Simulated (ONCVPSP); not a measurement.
# An ONCV potential for Ta, from input to tests

Task: generate the file, and judge it by its errors in other configurations, its logarithmic derivatives, its ghosts and its cutoff.

The numbers are computed with ONCVPSP 4.0.1.1 (patched build) (LDA (Perdew-Wang 92), scalar-relativistic, spin-unpolarised reference atom).

## (1) The design

The settings as typed:

* element: tantalum (Ta, Z = 73)
* type: optimised norm-conserving Vanderbilt (ONCV)
* frozen core: [Kr] 4d10
* valence charge: 27
* reference configuration: 4f14 5s2 5p6 5d3 6s1.5 6p0.5
* partial waves: 5s+6s: rc 1.65 bohr, ncon 4, nbas 9, qcut 9.5 1/bohr, 2 projectors; 5p+6p: rc 1.80 bohr, ncon 4, nbas 7, qcut 7.5 1/bohr, 2 projectors; 5d: rc 2.60 bohr, ncon 3, nbas 8, qcut 6.4 1/bohr, 2 projectors, debl 1.5 Ha; 4f: rc 1.15 bohr, ncon 4, nbas 9, qcut 16.8 1/bohr, 2 projectors, debl 2.7 Ha
* local potential: polynomial inside 1.10 bohr (lpopt 5, dvloc0 0 Ha)
* core correction: Teter function, fcfact 5, rcfact 1

## (2) The generation run

Ta.dat

```
# ATOM AND REFERENCE CONFIGURATION
# atsym  z   nc   nv     iexc    psfile
  Ta 73.00    9    6  -001012      upf
#
#   n    l    f
    1    0    2.00
    2    0    2.00
    2    1    6.00
    3    0    2.00
    3    1    6.00
    3    2   10.00
    4    0    2.00
    4    1    6.00
    4    2   10.00
    4    3   14.00
    5    0    2.00
    5    1    6.00
    5    2    3.00
    6    0    1.50
    6    1    0.50
#
# PSEUDOPOTENTIAL AND OPTIMIZATION
# lmax
    3
#
#   l,   rc,      ep,       ncon, nbas, qcut
    0    1.65    0.00    4    9    9.50
    1    1.80    0.00    4    7    7.50
    2    2.60    0.00    3    8    6.40
    3    1.15    0.00    4    9   16.80
#
# LOCAL POTENTIAL
# lloc, lpopt,  rc(5),   dvloc0
    4    5    1.10    0.00
#
# VANDERBILT-KLEINMAN-BYLANDER PROJECTORs
# l, nproj, debl
    0    2    1.50
    1    2    1.10
    2    2    1.50
    3    2    2.70
#
# MODEL CORE CHARGE
# icmod, fcfact, rcfact
    3    5.00    1.00
#
# LOG DERIVATIVE ANALYSIS
# epsh1, epsh2, depsh
   -4.00    5.00    0.02
#
# OUTPUT GRID
# rlmax, drl
    6.00    0.01
#
# TEST CONFIGURATIONS
# ncnf
    4
# nvcnf
#   n    l    f
    6
    4    3   14.00
    5    0    2.00
    5    1    6.00
    5    2    3.00
    6    0    2.00
    6    1    0.00
#
    6
    4    3   14.00
    5    0    2.00
    5    1    6.00
    5    2    3.00
    6    0    1.00
    6    1    0.00
#
    6
    4    3   14.00
    5    0    2.00
    5    1    6.00
    5    2    3.00
    6    0    0.00
    6    1    0.00
#
    6
    4    3   14.00
    5    0    2.00
    5    1    6.00
    5    2    1.00
    6    0    0.00
    6    1    0.00
#
```

The run is started by

```bash
$ oncvpsp.x < Ta.dat > Ta.out
```

Output in Ta.out (without the consistency checks and plot data):

```text
ONCVPSP  (Optimized Norm-Conservinng Vanderbilt PSeudopotential)
scalar-relativistic version 4.0.1.1, modified

#   n    l    f        energy (Ha)
    1    0    2.00    -2.4737996E+03
    2    0    2.00    -4.2509098E+02
    2    1    6.00    -3.7266153E+02
    3    0    2.00    -9.7383800E+01
    3    1    6.00    -8.1792643E+01
    3    2   10.00    -6.3570796E+01
    4    0    2.00    -1.9853090E+01
    4    1    6.00    -1.4736392E+01
    4    2   10.00    -8.1873617E+00
    4    3   14.00    -9.4508794E-01
    5    0    2.00    -2.7187700E+00
    5    1    6.00    -1.4827671E+00
    5    2    3.00    -1.6402003E-01
    6    0    1.50    -2.2537606E-01
    6    1    0.50    -6.8996070E-02

Reference configufation results
  iterations    32
  all-electron total energy (Ha)   -1.55952672D+04

Begin loop to  construct optimized pseudo wave functions
and semi-local pseudopoentials for all angular momenta

Calculating optimized projector #   1

 for l=   0

    Fraction of norm inside rc  0.923067
    Optimizing pswf for qcut=   9.49 a_B^-1,  ecut=  45.07 Ha
    Residual kinetic energy error=  1.08D-08 Ha

    Energy error per electron        Cutoff
         Ha          eV             Ha
         0.01000     0.27211       20.87
         0.00100     0.02721       26.63
         0.00010     0.00272       31.54
         0.00001     0.00027       35.60

Calculating optimized projector #   2

 for l=   0

    Fraction of norm inside rc  0.051714
    Optimizing pswf for qcut=   9.49 a_B^-1,  ecut=  45.07 Ha
    Residual kinetic energy error=  4.98D-09 Ha

    Energy error per electron        Cutoff
         Ha          eV             Ha
         0.01000     0.27211       16.45
         0.00100     0.02721       23.52
         0.00010     0.00272       29.38
         0.00001     0.00027       34.19

Calculating optimized projector #   1

 for l=   1

    Fraction of norm inside rc  0.872210
    Optimizing pswf for qcut=   7.50 a_B^-1,  ecut=  28.12 Ha
    Residual kinetic energy error=  1.25D-06 Ha

    Energy error per electron        Cutoff
         Ha          eV             Ha
         0.01000     0.27211        7.95
         0.00100     0.02721       16.70
         0.00010     0.00272       21.80
         0.00001     0.00027       25.37

Calculating optimized projector #   2

 for l=   1

    Fraction of norm inside rc  0.025707
    Optimizing pswf for qcut=   7.50 a_B^-1,  ecut=  28.12 Ha
    Residual kinetic energy error=  6.04D-07 Ha

    Energy error per electron        Cutoff
         Ha          eV             Ha
         0.01000     0.27211        5.40
         0.00100     0.02721        8.22
         0.00010     0.00272       18.67
         0.00001     0.00027       23.62

   Wellstate for l =  2  n =  7
     eigenvalue =   1.3360
     asymptotic potential =   1.8360
     half-point radius =  4.9749

Calculating optimized projector #   1

 for l=   2

    Fraction of norm inside rc  0.720811
    Optimizing pswf for qcut=   6.40 a_B^-1,  ecut=  20.45 Ha
    Residual kinetic energy error=  9.74D-09 Ha

    Energy error per electron        Cutoff
         Ha          eV             Ha
         0.01000     0.27211        8.90
         0.00100     0.02721       11.80
         0.00010     0.00272       14.19
         0.00001     0.00027       16.12

Calculating optimized projector #   2

 for l=   2

    Fraction of norm inside rc  0.187170
    Optimizing pswf for qcut=   6.40 a_B^-1,  ecut=  20.45 Ha
    Residual kinetic energy error=  7.55D-08 Ha

    Energy error per electron        Cutoff
         Ha          eV             Ha
         0.01000     0.27211        9.65
         0.00100     0.02721       12.67
         0.00010     0.00272       15.22
         0.00001     0.00027       17.18

   Wellstate for l =  3  n =  6
     eigenvalue =   1.7549
     asymptotic potential =   2.2549
     half-point radius =  4.0107

Calculating optimized projector #   1

 for l=   3

    Fraction of norm inside rc  0.924453
    Optimizing pswf for qcut=  16.78 a_B^-1,  ecut= 140.84 Ha
    Residual kinetic energy error=  5.84D-07 Ha

    Energy error per electron        Cutoff
         Ha          eV             Ha
         0.01000     0.27211       99.64
         0.00100     0.02721      112.85
         0.00010     0.00272      122.62
         0.00001     0.00027      131.03

Calculating optimized projector #   2

 for l=   3

    Fraction of norm inside rc  0.032744
    Optimizing pswf for qcut=  16.78 a_B^-1,  ecut= 140.84 Ha
    Residual kinetic energy error=  4.44D-07 Ha

    Energy error per electron        Cutoff
         Ha          eV             Ha
         0.01000     0.27211       85.94
         0.00100     0.02721      104.33
         0.00010     0.00272      118.17
         0.00001     0.00027      128.90

Construct Vanderbilt / Kleinmman-Bylander projectors

B matrix Hermiticity error, ll=   0
   1   2    3.2008E-04

  Orthonormal projector coefficients  1.5787E+01  1.5924E+00

B matrix Hermiticity error, ll=   1
   1   2    9.9977E-05

  Orthonormal projector coefficients  1.0211E+01  1.3339E+00

B matrix Hermiticity error, ll=   2
   1   2   -1.0636E-04

  Orthonormal projector coefficients  3.9463E+00 -2.6172E+00

B matrix Hermiticity error, ll=   3
   1   2   -5.2524E-04

  Orthonormal projector coefficients -2.7613E+01 -8.8738E+00

Model core correction analysis
  based on d2Exc/dn_idn_j

d2excae - all-electron derivatives

   -2.332323D-02   -1.144941D-02   -8.351311D-03   -2.883538D-03
   -9.635406D-04   -3.861255D-04
   -1.144930D-02   -2.520952D-02   -2.239725D-02   -9.829727D-03
   -1.984572D-03   -8.248155D-04
   -8.351226D-03   -2.239724D-02   -2.262477D-02   -1.319497D-02
   -3.435029D-03   -1.106628D-03
   -2.883509D-03   -9.829734D-03   -1.319490D-02   -1.706550D-02
   -1.382724D-02   -7.390187D-03
   -9.635284D-04   -1.984548D-03   -3.434843D-03   -1.382505D-02
   -2.242713D-02   -1.727140D-02
   -3.861247D-04   -8.248272D-04   -1.106615D-03   -7.385649D-03
   -1.726004D-02   -2.567747D-02

d2excps - pseudofunction derivatives with no core correction

   -4.281216D-02   -1.745144D-02   -1.256564D-02   -3.197877D-03
   -1.517370D-03   -6.170122D-04
   -1.745142D-02   -2.691987D-02   -2.340242D-02   -1.037245D-02
   -2.101922D-03   -8.622614D-04
   -1.256564D-02   -2.340246D-02   -2.278995D-02   -1.345909D-02
   -3.531684D-03   -1.119777D-03
   -3.197860D-03   -1.037247D-02   -1.345902D-02   -1.749937D-02
   -1.389244D-02   -7.397869D-03
   -1.517373D-03   -2.101902D-03   -3.531499D-03   -1.389027D-02
   -2.243133D-02   -1.727493D-02
   -6.170172D-04   -8.622753D-04   -1.119764D-03   -7.393333D-03
   -1.726357D-02   -2.567837D-02

rms 2nd derivative error    3.705313E-03

rmatch, rhocmatch    0.5843   96.1165

Teter function model core charge with specified parameters

d2excps - pseudofunction derivatives with core correction

   -3.685371D-02   -1.669100D-02   -1.198672D-02   -3.155801D-03
   -1.439475D-03   -5.822641D-04
   -1.669093D-02   -2.679231D-02   -2.331169D-02   -1.036375D-02
   -2.089176D-03   -8.569462D-04
   -1.198669D-02   -2.331173D-02   -2.272199D-02   -1.345313D-02
   -3.522734D-03   -1.115774D-03
   -3.155781D-03   -1.036377D-02   -1.345306D-02   -1.749862D-02
   -1.389160D-02   -7.397533D-03
   -1.439474D-03   -2.089156D-03   -3.522549D-03   -1.388943D-02
   -2.243003D-02   -1.727441D-02
   -5.822675D-04   -8.569600D-04   -1.115761D-03   -7.392997D-03
   -1.726304D-02   -2.567814D-02

rms 2nd derivative error    2.739933E-03

Pseudoatom total energy -322.656557

Diagnostic tests using Vanderbilt-Kleinman-Bylander pseudopotentials
  1 or more projectors used as specified by nproj input data

   l    rcore       rmatch      e in        delta e   norm test  slope test

   0   1.6544864   1.7047202  -2.7187700   0.0000000   1.0001978   1.0001936
   0   1.6544864   1.7047202  -0.2253761   0.0000046   1.0000481   1.0000429

   1   1.8098097   1.8647594  -1.4827671  -0.0000021   1.0001417   1.0001495
   1   1.8098097   1.8647594  -0.0689961   0.0000021   1.0000488   1.0000429

   2   2.6068121   2.6859606  -0.1640200  -0.0000038   1.0000570   1.0000456
   2   2.6068121   2.6859606   1.3359800   0.0000044   1.0000648   1.0000648

   3   1.1555383   1.1906230  -0.9450879  -0.0000085   1.0004690   1.0004869
   3   1.1555383   1.1906230   1.7549121   0.0001358   1.0005370   1.0005370

 Testing for bound ghosts
   n   l    E NL Schr. Eq   E Basis Diag.   E Cutoff

   1   0       -2.718770       -2.718769    128.04
   2   0       -0.225371       -0.160909    128.04

   2   1       -1.482769       -1.482761     68.26
   3   1       -0.068994        0.049849     68.26

   3   2       -0.164024       -0.163436     50.72

   4   3       -0.945096       -0.944765    370.37

 Testing for highly-localized positive-energy ghosts
       l    <radius>/rc     E Basis Diag.   E Cutoff

       0        0.245380        2.543143    128.04  WARNING - GHOST(+)

       2        0.855086        4.878591     50.72  WARNING - GHOST(+)

Test configuration 0

   n   l     f        eae           eps        diff
   1   0  2.0000-2473.79960978
   2   0  2.0000 -425.09097678
   2   1  6.0000 -372.66153250
   3   0  2.0000  -97.38380017
   3   1  6.0000  -81.79264261
   3   2 10.0000  -63.57079622
   4   0  2.0000  -19.85308979
   4   1  6.0000  -14.73639224
   4   2 10.0000   -8.18736168
   4   3 14.0000   -0.94508794   -0.94509642   -8.48D-06
   5   0  2.0000   -2.71876997   -2.71876997    0.00D+00
   5   1  6.0000   -1.48276708   -1.48276914   -2.06D-06
   5   2  3.0000   -0.16402003   -0.16402387   -3.84D-06
   6   0  1.5000   -0.22537606   -0.22537145    4.61D-06
   6   1  0.5000   -0.06899607   -0.06899400    2.07D-06

    Total energies and differences
      AE_ref= -1.55952672D+04  AE_tst= -1.55952672D+04  dif=  0.00D+00
      PS_ref= -3.22656557D+02  PS_tst= -3.22656557D+02  dif=  1.35D-09
      PSP excitation error= -1.35D-09

Test configuration 1

   n   l     f        eae           eps        diff
   1   0  2.0000-2473.77031256
   2   0  2.0000 -425.06208905
   2   1  6.0000 -372.63264963
   3   0  2.0000  -97.35483788
   3   1  6.0000  -81.76368361
   3   2 10.0000  -63.54186609
   4   0  2.0000  -19.82407657
   4   1  6.0000  -14.70738333
   4   2 10.0000   -8.15837441
   4   3 14.0000   -0.91612882   -0.91591133    2.17D-04
   5   0  2.0000   -2.68982487   -2.68976434    6.05D-05
   5   1  6.0000   -1.45389064   -1.45385368    3.70D-05
   5   2  3.0000   -0.13900802   -0.13900718    8.45D-07
   6   0  2.0000   -0.20626629   -0.20626134    4.95D-06

    Total energies and differences
      AE_ref= -1.55952672D+04  AE_tst= -1.55953442D+04  dif= -7.70D-02
      PS_ref= -3.22656557D+02  PS_tst= -3.22733575D+02  dif= -7.70D-02
      PSP excitation error=  1.98D-05

Test configuration 2

   n   l     f        eae           eps        diff
   1   0  2.0000-2474.04028140
   2   0  2.0000 -425.33030804
   2   1  6.0000 -372.90093880
   3   0  2.0000  -97.62313853
   3   1  6.0000  -82.03198611
   3   2 10.0000  -63.81005602
   4   0  2.0000  -20.09243828
   4   1  6.0000  -14.97572689
   4   2 10.0000   -8.42663470
   4   3 14.0000   -1.18428729   -1.18516661   -8.79D-04
   5   0  2.0000   -2.95784342   -2.95810759   -2.64D-04
   5   1  6.0000   -1.72213146   -1.72231298   -1.82D-04
   5   2  3.0000   -0.39533187   -0.39535858   -2.67D-05
   6   0  1.0000   -0.43753262   -0.43753291   -2.87D-07

    Total energies and differences
      AE_ref= -1.55952672D+04  AE_tst= -1.55950247D+04  dif=  2.42D-01
      PS_ref= -3.22656557D+02  PS_tst= -3.22413980D+02  dif=  2.43D-01
      PSP excitation error= -8.51D-05

Test configuration 3

   n   l     f        eae           eps        diff
   1   0  2.0000-2474.35260788
   2   0  2.0000 -425.64023169
   2   1  6.0000 -373.21097073
   3   0  2.0000  -97.93277729
   3   1  6.0000  -82.34163088
   3   2 10.0000  -64.11960479
   4   0  2.0000  -20.40215602
   4   1  6.0000  -15.28544159
   4   2 10.0000   -8.73625985
   4   3 14.0000   -1.49362762   -1.49582745   -2.20D-03
   5   0  2.0000   -3.26645362   -3.26711604   -6.62D-04
   5   1  6.0000   -2.02985650   -2.03032883   -4.72D-04
   5   2  3.0000   -0.68465087   -0.68471849   -6.76D-05

    Total energies and differences
      AE_ref= -1.55952672D+04  AE_tst= -1.55944624D+04  dif=  8.05D-01
      PS_ref= -3.22656557D+02  PS_tst= -3.21851490D+02  dif=  8.05D-01
      PSP excitation error= -2.80D-04

Test configuration 4

psatom: WARNING lschvkbb convergence error n,l,iter=   3   1   3
ea(ii),et,emin,emax -6.899400E-02 -7.589340E-02 -7.589340E-02 -7.589340E-02
run_config: WARNING for fully non-local PS atom, stg. 1
 WARNING no output for configuration 5
```

Wall time 6 s (1 thread of Intel Xeon Platinum 8488C, shared host).

All-electron and pseudo partial waves u(r) = r·R(r), from the program's wave files:

```tsv
r (bohr)	5s AE	5s PS	4f AE	4f PS
0.130	0.3620	0.0212	0.2944	0.0256
0.260	-0.2202	0.1018	0.9485	0.2998
0.390	-0.5945	0.2698	1.2484	0.9089
0.520	-0.1138	0.5067	1.2326	1.4041
0.650	0.5036	0.7586	1.0870	1.4024
0.780	0.9225	0.9636	0.9126	1.0809
0.910	1.1082	1.0785	0.7483	0.7851
1.040	1.1235	1.0923	0.6067	0.6082
1.170	1.0391	1.0230	0.4891	0.4889
1.300	0.9081	0.9029	0.3935	0.3933
1.430	0.7643	0.7633	0.3165	0.3164
1.560	0.6265	0.6263	0.2548	0.2547
1.690	0.5037	0.5036	0.2054	0.2053
1.820	0.3992	0.3991	0.1659	0.1658
1.950	0.3129	0.3128	0.1342	0.1341
2.080	0.2431	0.2431	0.1088	0.1087
2.210	0.1876	0.1876	0.0884	0.0883
2.340	0.1440	0.1440	0.0719	0.0719
2.470	0.1100	0.1100	0.0586	0.0586
2.600	0.0838	0.0838	0.0479	0.0479
2.730	0.0636	0.0636	0.0392	0.0391
2.860	0.0481	0.0481	0.0321	0.0321
2.990	0.0363	0.0363	0.0263	0.0263
3.120	0.0274	0.0274	0.0216	0.0216
3.250	0.0206	0.0206	0.0178	0.0178
3.380	0.0155	0.0155	0.0146	0.0146
```

Densities times 4π (e/bohr³); a dash where the program caps the true core:

```tsv
r (bohr)	pseudo valence	true core	model core
0.130	0.9256	–	410.6
0.390	79.64	308.9	109.7
0.650	73.5	55.51	4.726
0.910	19.69	4.987	0.004071
1.170	8.988	0.4161	8.576e-06
1.430	4.235	0.03594	1.762e-05
1.690	1.953	0.003244	1.003e-05
1.950	0.9586	0.0003049	0
2.210	0.5277	2.956e-05	0
2.470	0.325	2.905e-06	0
2.730	0.2164	3e-07	0
2.990	0.1504	0	0
3.250	0.1069	0	0
```

## (3) Transferability, from the output's test configurations

1 test gave no usable energy difference (4f14 5s2 5p6 5d1 6s0 6p0).

Energies count from the reference configuration 4f14 5s2 5p6 5d3 6s1.5 6p0.5; the error is all-electron less pseudo.

```csv
valence configuration,charge,ΔE all-electron (eV),error AE − PS (meV)
4f14 5s2 5p6 5d3 6s2 6p0,0,-2.095,+0.5
4f14 5s2 5p6 5d3 6s1 6p0,+1,6.599,-2.3
4f14 5s2 5p6 5d3 6s0 6p0,+2,21.899,-7.6
```

## (4) Does it scatter like the atom?

Taken from the files of the generation run. The phase is arctan(r·R′/R) of the radial function R, unwrapped, with energies in Ha. A pole is an energy at which the radial function vanishes at the test radius. The pseudo phase is shifted by a multiple of π to meet the all-electron one at the reference energy. Levels narrower than the energy grid can be missing from the poles. The last column is the largest difference on the grid between −0.5 and +0.5 Ha.

| channel | radius (bohr) | reference (Ha) | poles AE | poles PS | window around the reference with phases within 0.05 rad (Ha) | largest difference near zero (rad) |
| --- | --- | --- | --- | --- | --- | --- |
| s | 1.67 | -0.23 | -2.12 | -2.12, 2.53 | below 2.5 | 0.000 |
| p | 1.83 | -0.07 | -0.83 | -0.83 | the whole range | 0.000 |
| d | 2.64 | -0.16 | 0.18, 3.39 | 0.18, 3.36 | below 4.2 | 0.000 |
| f | 1.17 | -0.95 | -0.39 | -0.39 | the whole range | 0.000 |

Phases (rad) along the scan:

```tsv
E (Ha)	s AE	s PS	f AE	f PS
-3.98	0.924	0.924	1.141	1.141
-3.50	0.304	0.304	1.089	1.090
-3.02	-0.982	-0.982	1.012	1.012
-2.54	-1.425	-1.425	0.880	0.880
-2.06	-1.585	-1.585	0.599	0.599
-1.58	-1.677	-1.677	-0.138	-0.137
-1.10	-1.750	-1.750	-1.073	-1.073
-0.62	-1.821	-1.821	-1.470	-1.470
-0.14	-1.906	-1.906	-1.652	-1.652
0.34	-2.025	-2.025	-1.768	-1.768
0.82	-2.221	-2.221	-1.862	-1.862
1.30	-2.593	-2.595	-1.953	-1.953
1.78	-3.244	-3.251	-2.056	-2.056
2.26	-3.850	-3.866	-2.184	-2.184
2.74	-4.176	-7.302	-2.357	-2.357
3.22	-4.346	-7.485	-2.603	-2.602
3.70	-4.448	-7.588	-2.941	-2.938
4.18	-4.515	-7.656	-3.337	-3.331
4.66	-4.563	-7.704	-3.693	-3.685
```

## (5) Plane-wave cutoff and ghosts

From the same output: the cutoffs (Ha) at which the residual kinetic energy of the hardest occupied pseudo-wave falls to 1 and 0.1 mHa per electron are 113 Ha and 123 Ha.

The program's own ghost test: no bound ghost flagged; GHOST(+) flagged for s at 69.2 eV, d at 132.8 eV.

Cutoff (Ha) at which the first wave of each channel reaches a given error (Ha per electron):

```tsv
error	s	p	d	f
1.0e-02	20.9	8.0	8.9	99.6
3.2e-03	23.9	9.8	10.4	106.6
1.0e-03	26.6	16.7	11.8	112.9
3.2e-04	29.2	19.7	13.1	118.1
1.0e-04	31.5	21.8	14.2	122.6
3.2e-05	33.6	23.7	15.3	127.3
1.0e-05	35.6	25.4	16.1	131.0
```

## (6) Summary of results

| quantity | value |
| --- | --- |
| cutoffs for 1 and 0.1 mHa per electron, occupied waves | 113 Ha and 123 Ha |
| bound ghosts | none found |
| GHOST(+) flags | s at 69 eV, d at 133 eV |
| largest test error (AE − PS) | -7.6 meV, for 4f14 5s2 5p6 5d3 6s0 6p0 (1 test unsolved) |
| largest phase difference near zero energy, channels read | 0.000 rad |
| rms error of d²Exc/dn², without and with the model core | 3.71 and 2.74 mHa |

**Reading.** By total energies transferability is good where solved: the largest error is 7.6 meV on 21.9 eV, for 4f14 5s2 5p6 5d3 6s0 6p0. Of the tests 1 gave no usable energy difference, which is a warning in itself. The potential is very hard: the looser tolerance needs 113 Ha. At the looser tolerance the 4f wave is the slowest; 5s needs 27 Ha. The program's ghost test flags no bound state. Near zero energy the phases of the channels with partial waves agree within 0.001 rad. The program also flags highly localised states, GHOST(+) (s, d). These are tests on the free atom; a crystal test is still owed.
